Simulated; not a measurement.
# C₅H₁₀O₂: geometry at several levels, part 2 of 2

The task, for C₅H₁₀O₂: geometry at several levels.

Gaussian bases.

## Step 4: Relaxation, HF/6-31G*

File input.yaml:

```yaml
crystal:
  periodic: [false, false, false]
  atoms:
    - { symbol: C, position_ang: [-1.27852638, 1.36905263, 0.23378062] }
    - { symbol: C, position_ang: [-0.61925001, -0.01574862, 0.18583134] }
    - { symbol: C, position_ang: [-0.63122611, -0.66886749, 1.58520595] }
    - { symbol: C, position_ang: [-1.35064179, -0.92728329, -0.82389302] }
    - { symbol: C, position_ang: [0.8363647, 0.14879867, -0.2681255] }
    - { symbol: O, position_ang: [1.38143643, 1.1982788, -0.55338603] }
    - { symbol: O, position_ang: [1.49231482, -1.0422749, -0.32307093] }
    - { symbol: H, position_ang: [-0.7501535, 2.03960557, 0.93928996] }
    - { symbol: H, position_ang: [-1.26005837, 1.85599289, -0.76064102] }
    - { symbol: H, position_ang: [-2.3338275, 1.27588157, 0.56051504] }
    - { symbol: H, position_ang: [-0.1453576, -1.66355642, 1.56930107] }
    - { symbol: H, position_ang: [-0.10320519, -0.03674539, 2.32797946] }
    - { symbol: H, position_ang: [-1.67761707, -0.79633639, 1.9306856] }
    - { symbol: H, position_ang: [-2.40857363, -1.05580152, -0.51579875] }
    - { symbol: H, position_ang: [-1.34450813, -0.48556902, -1.8412412] }
    - { symbol: H, position_ang: [-0.87886638, -1.92746533, -0.87744068] }
    - { symbol: H, position_ang: [2.40165571, -0.82062174, -0.6203519] }
basis:
  gaussian: { orbitals: "6-31G*" }
hamiltonian:
  xc: hf
relax:
  f_tol: 0.004
  max_steps: 150
```

Started as:

```
$ dft run input.yaml --threads 4 --pin off --max-ram 10240MiB --backend cpu --events-out ev --progress --plain --runs-dir out
```

Output:

```text
Warning: RAYON_NUM_THREADS=4 ignored (pool sized by the plan → 4); use --threads N
The last accepted step is kept in <dir> (removed where the run ends without a failure and the disk answers)
Engine: dft, x86_64-unknown-linux-gnu
Functional definition: HF
  exchange = exact_x
  correlation = 0
1448 factors; integrals over basis functions are off by at most 4.0e-4 eV
mean field evaluation 1: about -9380.1389 eV, gradient 4.8e1 eV
mean field evaluation 2: about -9380.2595 eV, gradient 4.8e1 eV
mean field evaluation 4: about -9385.3135 eV, gradient 5.7e0 eV
mean field evaluation 8: about -9385.4111 eV, gradient 4.8e-1 eV
mean field -9385.41282321 eV, -344.9075595915 hartree, gradient 1.2e-5 eV, S^2 0.000000; 0 other end points of the search recorded, 0 dependent functions left out
the calculation of the forces begins
reference -9385.41282321 eV, -344.9075595915 hartree; 28, 28 occupied and 97, 97 virtual orbitals, 1448 factors
relax step   1: F+E_penalty+E_count = -9385.41282321 eV  Δ(F+E_penalty+E_count) = +0.000e0 eV  max|allowed force component| = 2.600e0 eV/Å  Δτ_max = 0.0000 Å  (39 SCF iters, accepted)
these checks for a lower state are left out or cut short: starts, cluster_reference, orbital_swaps, neighbouring_geometries, increment
1448 factors; integrals over basis functions are off by at most 3.7e-4 eV
mean field evaluation 16: about -9385.4471 eV, gradient 3.2e-2 eV
mean field -9385.59065186 eV, -344.9140946739 hartree, gradient 1.9e-5 eV, S^2 0.000000; 0 other end points of the search recorded, 0 dependent functions left out
the calculation of the forces begins
reference -9385.59065186 eV, -344.9140946739 hartree; 28, 28 occupied and 97, 97 virtual orbitals, 1448 factors
relax step   2: F+E_penalty+E_count = -9385.59065186 eV  Δ(F+E_penalty+E_count) = -1.778e-1 eV  max|allowed force component| = 5.613e-1 eV/Å  Δτ_max = 0.0326 Å  (35 SCF iters, accepted)
these checks for a lower state are left out or cut short: starts, cluster_reference, orbital_swaps, neighbouring_geometries, increment
1448 factors; integrals over basis functions are off by at most 3.6e-4 eV
mean field -9385.59888939 eV, -344.9143973977 hartree, gradient 2.1e-5 eV, S^2 0.000000; 0 other end points of the search recorded, 0 dependent functions left out
the calculation of the forces begins
reference -9385.59888939 eV, -344.9143973977 hartree; 28, 28 occupied and 97, 97 virtual orbitals, 1448 factors
relax step   3: F+E_penalty+E_count = -9385.59888939 eV  Δ(F+E_penalty+E_count) = -8.238e-3 eV  max|allowed force component| = 1.705e-1 eV/Å  Δτ_max = 0.0128 Å  (36 SCF iters, accepted)
these checks for a lower state are left out or cut short: starts, cluster_reference, orbital_swaps, neighbouring_geometries, increment
1448 factors; integrals over basis functions are off by at most 3.6e-4 eV
mean field evaluation 32: about -9385.5992 eV, gradient 3.2e-4 eV
mean field -9385.59918825 eV, -344.9144083805 hartree, gradient 1.1e-5 eV, S^2 0.000000; 0 other end points of the search recorded, 0 dependent functions left out
the calculation of the forces begins
reference -9385.59918825 eV, -344.9144083805 hartree; 28, 28 occupied and 97, 97 virtual orbitals, 1448 factors
relax step   4: F+E_penalty+E_count = -9385.59918825 eV  Δ(F+E_penalty+E_count) = -2.989e-4 eV  max|allowed force component| = 1.479e-1 eV/Å  Δτ_max = 0.0059 Å  (28 SCF iters, accepted)
these checks for a lower state are left out or cut short: starts, cluster_reference, orbital_swaps, neighbouring_geometries, increment
1448 factors; integrals over basis functions are off by at most 3.6e-4 eV
mean field -9385.59951350 eV, -344.9144203331 hartree, gradient 2.0e-5 eV, S^2 0.000000; 0 other end points of the search recorded, 0 dependent functions left out
the calculation of the forces begins
reference -9385.59951350 eV, -344.9144203331 hartree; 28, 28 occupied and 97, 97 virtual orbitals, 1448 factors
relax step   5: F+E_penalty+E_count = -9385.59951350 eV  Δ(F+E_penalty+E_count) = -3.252e-4 eV  max|allowed force component| = 1.175e-1 eV/Å  Δτ_max = 0.0106 Å  (36 SCF iters, accepted)
these checks for a lower state are left out or cut short: starts, cluster_reference, orbital_swaps, neighbouring_geometries, increment
1448 factors; integrals over basis functions are off by at most 3.6e-4 eV
mean field -9385.59978799 eV, -344.9144304206 hartree, gradient 2.1e-5 eV, S^2 0.000000; 0 other end points of the search recorded, 0 dependent functions left out
the calculation of the forces begins
reference -9385.59978799 eV, -344.9144304206 hartree; 28, 28 occupied and 97, 97 virtual orbitals, 1448 factors
relax step   6: F+E_penalty+E_count = -9385.59978799 eV  Δ(F+E_penalty+E_count) = -2.745e-4 eV  max|allowed force component| = 9.643e-2 eV/Å  Δτ_max = 0.0138 Å  (36 SCF iters, accepted)
these checks for a lower state are left out or cut short: starts, cluster_reference, orbital_swaps, neighbouring_geometries, increment
1448 factors; integrals over basis functions are off by at most 3.6e-4 eV
mean field -9385.60010469 eV, -344.9144420591 hartree, gradient 2.3e-5 eV, S^2 0.000000; 0 other end points of the search recorded, 0 dependent functions left out
the calculation of the forces begins
reference -9385.60010469 eV, -344.9144420591 hartree; 28, 28 occupied and 97, 97 virtual orbitals, 1448 factors
relax step   7: F+E_penalty+E_count = -9385.60010469 eV  Δ(F+E_penalty+E_count) = -3.167e-4 eV  max|allowed force component| = 6.480e-3 eV/Å  Δτ_max = 0.0088 Å  (29 SCF iters, accepted)
these checks for a lower state are left out or cut short: starts, cluster_reference, orbital_swaps, neighbouring_geometries, increment
1448 factors; integrals over basis functions are off by at most 3.6e-4 eV
mean field -9385.60011623 eV, -344.9144424833 hartree, gradient 1.1e-5 eV, S^2 0.000000; 0 other end points of the search recorded, 0 dependent functions left out
the calculation of the forces begins
reference -9385.60011623 eV, -344.9144424833 hartree; 28, 28 occupied and 97, 97 virtual orbitals, 1448 factors
relax step   8: F+E_penalty+E_count = -9385.60011623 eV  Δ(F+E_penalty+E_count) = -1.154e-5 eV  max|allowed force component| = 2.360e-3 eV/Å  Δτ_max = 0.0029 Å  (28 SCF iters, accepted)
1448 factors; integrals over basis functions are off by at most 3.6e-4 eV
mean field evaluation 64: about -9380.4941 eV, gradient 4.8e1 eV
mean field -9385.60011623 eV, -344.9144424833 hartree, gradient 1.1e-5 eV, S^2 0.000000; 1 other end points of the search recorded, 0 dependent functions left out
the calculation of the forces begins
reference -9385.60011623 eV, -344.9144424833 hartree; 28, 28 occupied and 97, 97 virtual orbitals, 1448 factors
Total energy: -9385.60011623 eV, -344.9144424833 hartree
Atom 0 at    -1.278957     1.360984     0.234254 Å, force    -0.001953     0.000688     0.001068 eV/Å
Atom 1 at    -0.611915    -0.016700     0.184057 Å, force    -0.001473     0.001755    -0.000784 eV/Å
Atom 2 at    -0.626822    -0.665093     1.580208 Å, force     0.001480     0.000005    -0.001271 eV/Å
Atom 3 at    -1.342726    -0.924202    -0.822191 Å, force     0.001690     0.000254     0.000486 eV/Å
Atom 4 at     0.833256     0.148692    -0.265420 Å, force    -0.000910    -0.002360     0.000714 eV/Å
Atom 5 at     1.364207     1.176299    -0.539742 Å, force     0.000163    -0.000210     0.000535 eV/Å
Atom 6 at     1.489091    -1.010875    -0.330748 Å, force     0.000792     0.002001    -0.000705 eV/Å
Atom 7 at    -0.771558     2.018944     0.929363 Å, force     0.000141    -0.000820    -0.000182 eV/Å
Atom 8 at    -1.269155     1.838968    -0.737791 Å, force     0.000862    -0.001049    -0.000409 eV/Å
Atom 9 at    -2.310967     1.255801     0.553667 Å, force    -0.000380     0.000927     0.000033 eV/Å
Atom 10 at    -0.173856    -1.648507     1.567119 Å, force    -0.000211    -0.000134     0.000273 eV/Å
Atom 11 at    -0.094493    -0.053828     2.302677 Å, force     0.000488    -0.000145     0.000163 eV/Å
Atom 12 at    -1.651462    -0.766407     1.922692 Å, force    -0.000418    -0.000085    -0.000272 eV/Å
Atom 13 at    -2.381397    -1.031483    -0.527027 Å, force     0.000224     0.000397     0.000755 eV/Å
Atom 14 at    -1.323904    -0.498033    -1.820683 Å, force     0.000215    -0.000383    -0.000544 eV/Å
Atom 15 at    -0.897742    -1.910461    -0.864642 Å, force    -0.000236    -0.000194     0.000116 eV/Å
Atom 16 at     2.378361    -0.826760    -0.617153 Å, force    -0.000476    -0.000648     0.000022 eV/Å
Dipole moment:    -0.149256    -0.333114     0.081611 e Å
```

Run time: 33 s. Hardware: 4 threads of Intel Xeon at 2.50GHz (Skylake/Cascade Lake), shared host; peak memory 0.32 GiB.

Step by step:

```csv
step,energy from step 1 (eV),largest force component (eV/Å)
1,0.0000,2.6001
2,-0.1778,0.5613
3,-0.1861,0.1705
4,-0.1864,0.1479
5,-0.1867,0.1175
6,-0.1870,0.0964
7,-0.1873,0.0065
8,-0.1873,0.0024
```

Step 1 is the start.

Before: Bond lengths (14 of 16 bonds, heavy atoms first): C1–C2 1.534 Å, C2–C3 1.544 Å, C2–C4 1.544 Å, C2–C5 1.534 Å, C5–O6 1.217 Å, C5–O7 1.361 Å, C1–H8 1.108 Å, C1–H9 1.107 Å, C1–H10 1.109 Å, C3–H11 1.107 Å, C3–H12 1.109 Å, C3–H13 1.109 Å, C4–H14 1.109 Å, C4–H15 1.109 Å. Angles (14 of 28 angles, heavy atoms first): C1–C2–C3 110.5°, C1–C2–C4 110.5°, C1–C2–C5 108.7°, C3–C2–C4 109.8°, C3–C2–C5 108.7°, C4–C2–C5 108.6°, C2–C5–O6 126.0°, C2–C5–O7 112.1°, O6–C5–O7 122.0°, C2–C1–H8 111.2°, C2–C1–H9 111.2°, C2–C1–H10 110.0°, C2–C3–H11 111.3°, C2–C3–H12 111.2°.

After: Bond lengths (14 of 16 bonds, heavy atoms first): C1–C2 1.531 Å, C2–C3 1.539 Å, C2–C4 1.540 Å, C2–C5 1.522 Å, C5–O6 1.189 Å, C5–O7 1.334 Å, C1–H8 1.083 Å, C1–H9 1.083 Å, C1–H10 1.085 Å, C3–H11 1.083 Å, C3–H12 1.086 Å, C3–H13 1.085 Å, C4–H14 1.085 Å, C4–H15 1.086 Å. Angles (14 of 28 angles, heavy atoms first): C1–C2–C3 110.2°, C1–C2–C4 110.2°, C1–C2–C5 109.0°, C3–C2–C4 109.9°, C3–C2–C5 108.8°, C4–C2–C5 108.8°, C2–C5–O6 125.9°, C2–C5–O7 112.8°, O6–C5–O7 121.4°, C2–C1–H8 111.3°, C2–C1–H9 111.3°, C2–C1–H10 109.7°, C2–C3–H11 111.6°, C2–C3–H12 111.2°.

## Step 5: Relaxation, LDA/def2-SVP

input.yaml, as its differences from that of step 4:

```diff
@@ -21,5 +21,5 @@
 basis:
-  gaussian: { orbitals: "6-31G*" }
+  gaussian: { orbitals: def2-SVP }
 hamiltonian:
-  xc: hf
+  xc: lda
 relax:
```

Started as:

```
$ dft run input.yaml --threads 4 --pin off --max-ram 10240MiB --backend cpu --events-out ev --progress --plain --runs-dir out
```

Output, shortened:

```text
Warning: RAYON_NUM_THREADS=4 ignored (pool sized by the plan → 4); use --threads N
[...]
Functional definition: SPW92
[...]
1656 factors; their error is unknown
[...]
mean field -9356.83436140 eV, -343.8573204912 hartree, gradient 9.5e-6 eV, S^2 0.000000; 0 other end points of the search recorded, 0 dependent functions left out
[...]
reference -9356.83439420 eV, -343.8573216966 hartree; 28, 28 occupied and 120, 120 virtual orbitals, 1656 factors
relax step   1: F+E_penalty+E_count = -9356.83436140 eV  Δ(F+E_penalty+E_count) = +0.000e0 eV  max|allowed force component| = 6.963e-1 eV/Å  Δτ_max = 0.0000 Å  (31 SCF iters, accepted)
[...]
relax step   5: F+E_penalty+E_count = -9356.87669969 eV  Δ(F+E_penalty+E_count) = -1.660e-4 eV  max|allowed force component| = 9.002e-3 eV/Å  Δτ_max = 0.0037 Å  (32 SCF iters, accepted)
[...]
Atom 7 at    -0.730195     2.025864     0.936279 Å, force    -0.000010     0.000306     0.000114 eV/Å
Atom 8 at    -1.235701     1.842678    -0.766592 Å, force    -0.000290     0.000251    -0.000196 eV/Å
Atom 9 at    -2.325466     1.271797     0.554830 Å, force    -0.000125     0.000207    -0.000014 eV/Å
Atom 10 at    -0.128172    -1.651443     1.542510 Å, force    -0.000012    -0.000322     0.000170 eV/Å
Atom 11 at    -0.114716    -0.025078     2.316307 Å, force    -0.000045     0.000030     0.000370 eV/Å
Atom 12 at    -1.680100    -0.807177     1.906197 Å, force    -0.000079    -0.000212     0.000050 eV/Å
Atom 13 at    -2.394185    -1.065405    -0.490113 Å, force    -0.000187    -0.000126     0.000031 eV/Å
Atom 14 at    -1.349132    -0.471325    -1.826310 Å, force    -0.000263    -0.000107    -0.000271 eV/Å
Atom 15 at    -0.846469    -1.911206    -0.867894 Å, force    -0.000180    -0.000335    -0.000017 eV/Å
Atom 16 at     2.367986    -0.817119    -0.615844 Å, force    -0.002046     0.000046     0.000856 eV/Å
Dipole moment:    -0.058813    -0.309628     0.052008 e Å
```

It took 18 s on 4 threads of Intel Xeon at 2.50GHz (Skylake/Cascade Lake), shared host; peak memory 0.22 GiB.

The steps of the relaxation:

| step | E - E(step 1) (eV) | largest force component (eV/Å) |
| --- | --- | --- |
| 1 | 0.0000 | 0.6963 |
| 2 | -0.0375 | 0.3079 |
| 3 | -0.0420 | 0.1005 |
| 4 | -0.0422 | 0.0723 |
| 5 | -0.0423 | 0.0090 |
| 6 | -0.0423 | 0.0022 |

Step 1 is the start.

Before: Bond lengths (14 of 16 bonds, heavy atoms first): C1–C2 1.534 Å, C2–C3 1.544 Å, C2–C4 1.544 Å, C2–C5 1.534 Å, C5–O6 1.217 Å, C5–O7 1.361 Å, C1–H8 1.108 Å, C1–H9 1.107 Å, C1–H10 1.109 Å, C3–H11 1.107 Å, C3–H12 1.109 Å, C3–H13 1.109 Å, C4–H14 1.109 Å, C4–H15 1.109 Å. Angles (14 of 28 angles, heavy atoms first): C1–C2–C3 110.5°, C1–C2–C4 110.5°, C1–C2–C5 108.7°, C3–C2–C4 109.8°, C3–C2–C5 108.7°, C4–C2–C5 108.6°, C2–C5–O6 126.0°, C2–C5–O7 112.1°, O6–C5–O7 122.0°, C2–C1–H8 111.2°, C2–C1–H9 111.2°, C2–C1–H10 110.0°, C2–C3–H11 111.3°, C2–C3–H12 111.2°.

After: Bond lengths (14 of 16 bonds, heavy atoms first): C1–C2 1.514 Å, C2–C3 1.524 Å, C2–C4 1.524 Å, C2–C5 1.512 Å, C5–O6 1.209 Å, C5–O7 1.341 Å, C1–H8 1.110 Å, C1–H9 1.110 Å, C1–H10 1.111 Å, C3–H11 1.110 Å, C3–H12 1.112 Å, C3–H13 1.112 Å, C4–H14 1.112 Å, C4–H15 1.112 Å. Angles (14 of 28 angles, heavy atoms first): C1–C2–C3 110.9°, C1–C2–C4 110.9°, C1–C2–C5 108.6°, C3–C2–C4 109.6°, C3–C2–C5 108.4°, C4–C2–C5 108.3°, C2–C5–O6 125.8°, C2–C5–O7 112.2°, O6–C5–O7 122.0°, C2–C1–H8 111.0°, C2–C1–H9 111.0°, C2–C1–H10 110.1°, C2–C3–H11 111.0°, C2–C3–H12 111.4°.

## Step 6: Relaxation, PBE-D4/def2-SVP

input.yaml, as its differences from that of step 5:

```diff
@@ -23,3 +23,4 @@
 hamiltonian:
-  xc: lda
+  xc: pbe
+  dispersion: d4
 relax:
```

Started as:

```
$ dft run input.yaml --threads 4 --pin off --max-ram 10240MiB --backend cpu --events-out ev --progress --plain --runs-dir out
```

Output, shortened:

```text
Warning: RAYON_NUM_THREADS=4 ignored (pool sized by the plan → 4); use --threads N
[...]
[... 1 set-up line as earlier in the session ...]
[...]
1656 factors; their error is unknown
[...]
mean field -9424.58311612 eV, -346.3470413057 hartree, gradient 6.8e-5 eV, S^2 0.000000; 0 other end points of the search recorded, 0 dependent functions left out
[...]
reference -9424.58315158 eV, -346.3470426087 hartree; 28, 28 occupied and 120, 120 virtual orbitals, 1656 factors
relax step   1: F+E_penalty+E_count = -9424.96266307 eV  Δ(F+E_penalty+E_count) = +0.000e0 eV  max|allowed force component| = 1.594e-2 eV/Å  Δτ_max = 0.0000 Å  (30 SCF iters, accepted)
[...]
relax step   2: F+E_penalty+E_count = -9424.96266142 eV  Δ(F+E_penalty+E_count) = +1.655e-6 eV  max|allowed force component| = 2.884e-2 eV/Å  Δτ_max = 0.0043 Å  (24 SCF iters, rejected (line search))
[...]
Atom 7 at    -0.750922     2.039946     0.939631 Å, force    -0.000625    -0.000003    -0.000643 eV/Å
Atom 8 at    -1.259587     1.856304    -0.760442 Å, force     0.000472     0.000393     0.000145 eV/Å
Atom 9 at    -2.334156     1.275843     0.559924 Å, force    -0.000034    -0.000070    -0.000296 eV/Å
Atom 10 at    -0.146318    -1.663596     1.569218 Å, force    -0.000449     0.000334    -0.000362 eV/Å
Atom 11 at    -0.103668    -0.036982     2.328266 Å, force    -0.000290    -0.000479    -0.000299 eV/Å
Atom 12 at    -1.678287    -0.795884     1.930590 Å, force     0.000369     0.000254    -0.000117 eV/Å
Atom 13 at    -2.407766    -1.056370    -0.515170 Å, force     0.001099     0.000067     0.000108 eV/Å
Atom 14 at    -1.344303    -0.485721    -1.840737 Å, force    -0.000321    -0.000448     0.000846 eV/Å
Atom 15 at    -0.877798    -1.927393    -0.877151 Å, force     0.000228     0.000579    -0.000102 eV/Å
Atom 16 at     2.401237    -0.820996    -0.622375 Å, force    -0.001703    -0.000457    -0.000058 eV/Å
Dipole moment:    -0.079177    -0.296594     0.057460 e Å
```

It took 13 s on 4 threads of Intel Xeon at 2.50GHz (Skylake/Cascade Lake), shared host; peak memory 0.22 GiB.

Relaxation path:

```csv
step,energy from step 1 (eV),largest force component (eV/Å)
1,0.0000,0.0159
2,0.0000,0.0288
3,0.0000,0.0026
```

Step 1 is the start. Step 2 was tried and not accepted.

Before: Bond lengths (14 of 16 bonds, heavy atoms first): C1–C2 1.534 Å, C2–C3 1.544 Å, C2–C4 1.544 Å, C2–C5 1.534 Å, C5–O6 1.217 Å, C5–O7 1.361 Å, C1–H8 1.108 Å, C1–H9 1.107 Å, C1–H10 1.109 Å, C3–H11 1.107 Å, C3–H12 1.109 Å, C3–H13 1.109 Å, C4–H14 1.109 Å, C4–H15 1.109 Å. Angles (14 of 28 angles, heavy atoms first): C1–C2–C3 110.5°, C1–C2–C4 110.5°, C1–C2–C5 108.7°, C3–C2–C4 109.8°, C3–C2–C5 108.7°, C4–C2–C5 108.6°, C2–C5–O6 126.0°, C2–C5–O7 112.1°, O6–C5–O7 122.0°, C2–C1–H8 111.2°, C2–C1–H9 111.2°, C2–C1–H10 110.0°, C2–C3–H11 111.3°, C2–C3–H12 111.2°.

After: Bond lengths (14 of 16 bonds, heavy atoms first): C1–C2 1.535 Å, C2–C3 1.544 Å, C2–C4 1.544 Å, C2–C5 1.534 Å, C5–O6 1.216 Å, C5–O7 1.361 Å, C1–H8 1.107 Å, C1–H9 1.107 Å, C1–H10 1.109 Å, C3–H11 1.107 Å, C3–H12 1.109 Å, C3–H13 1.109 Å, C4–H14 1.109 Å, C4–H15 1.109 Å. Angles (14 of 28 angles, heavy atoms first): C1–C2–C3 110.5°, C1–C2–C4 110.5°, C1–C2–C5 108.7°, C3–C2–C4 109.8°, C3–C2–C5 108.7°, C4–C2–C5 108.6°, C2–C5–O6 126.0°, C2–C5–O7 112.1°, O6–C5–O7 122.0°, C2–C1–H8 111.2°, C2–C1–H9 111.2°, C2–C1–H10 110.0°, C2–C3–H11 111.3°, C2–C3–H12 111.2°.

## Step 7: The levels compared

| level | C1–C2 (Å) | C2–C3 (Å) | C2–C4 (Å) | rotational constants (MHz) | dipole (D) | CPU time |
| --- | --- | --- | --- | --- | --- | --- |
| HF/STO-3G | 1.5475 | 1.5509 | 1.5509 | 3256.6, 2305.5, 1931.8 | 0.89 | 41 s |
| HF/6-31G* | 1.5315 | 1.5394 | 1.5395 | 3351.8, 2379.2, 2006.9 | 1.80 | 1.9 min |
| LDA/def2-SVP | 1.5135 | 1.5238 | 1.5240 | 3352.2, 2420.4, 2021.1 | 1.53 | 60 s |
| PBE-D4/def2-SVP | 1.5345 | 1.5443 | 1.5445 | 3281.8, 2352.1, 1970.4 | 1.50 | 48 s |

Constants are for the commonest isotopes at the equilibrium geometry; times are CPU times of the relaxations.

## Step 8: What came out

This closing draws on all 2 parts.

| quantity | value |
| --- | --- |
| C1–C2 at PBE-D4/def2-SVP | 1.535 Å |
| C2–C3 at PBE-D4/def2-SVP | 1.544 Å |
| C2–C4 at PBE-D4/def2-SVP | 1.544 Å |

The C1–C2 distance spreads over 0.034 Å, from LDA/def2-SVP (shortest) to HF/STO-3G.
